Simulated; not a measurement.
# ScGe2: the cost of one run

Method: reference: DFT r2SCAN, plane waves, PAW, scalar-relativistic, no spin polarisation.

### 1 The structure to begin with

The structure is triclinic, space group P1 (No. 1). The conventional cell has a = 3.692 Å, b = 3.743 Å, c = 3.914 Å, α = 90.61°, β = 90.98°, γ = 119.19°. Around Sc (site symmetry 1) lie 12 Ge at 2.80 to 3.12 Å. Around Ge (site symmetry 1) lie 3 Ge at 2.08 to 2.31 Å.

Coordinates:

```xyz
3
Lattice="1.8361 3.2614 -0.0197 -1.8561 3.2730 -0.0514 0.0335 -0.0434 3.9140" Properties=species:S:1:pos:R:3 pbc="T T T"
Sc    1.7740    3.1762   -0.0178
Ge   -0.0428    2.2424    1.8953
Ge   -0.1861    4.3154    1.9120
```

### 2 Baseline

The input, input.yaml:

```yaml
crystal:
  lattice:
    - [1.83610583, 3.26139234, -0.01967074]
    - [-1.85614779, 3.27296407, -0.05135329]
    - [0.03350073, -0.04335906, 3.91403045]
  atoms:
    - { symbol: Sc, position: [0.97002, 0.003835, 0.000368] }
    - { symbol: Ge, position: [0.332251, 0.360565, 0.490623] }
    - { symbol: Ge, position: [0.612298, 0.715001, 0.500945] }
kpoints:
  mp_grid: { grid: [6, 6, 5], shift: [0.0, 0.5, 0.5] }
magnetization:
  spin_polarized: false
scf:
  occupations: { method: fermi_dirac }
hamiltonian:
  pseudopotentials: { kind: paw }
  xc: r2scan
basis:
  ecutwfc: 500
output:
  forces: true
  stress: true
  eigenvalues: true
```

Command:

```sh
dft run input.yaml --threads 1 --pin off --max-ram 2560MiB --backend cpu --events-out ev --progress --plain --runs-dir out
```

What time and memory should one allow on 1 thread of Arm Neoverse V2, shared host?

About 22 s, with a peak of 0.53 GiB.
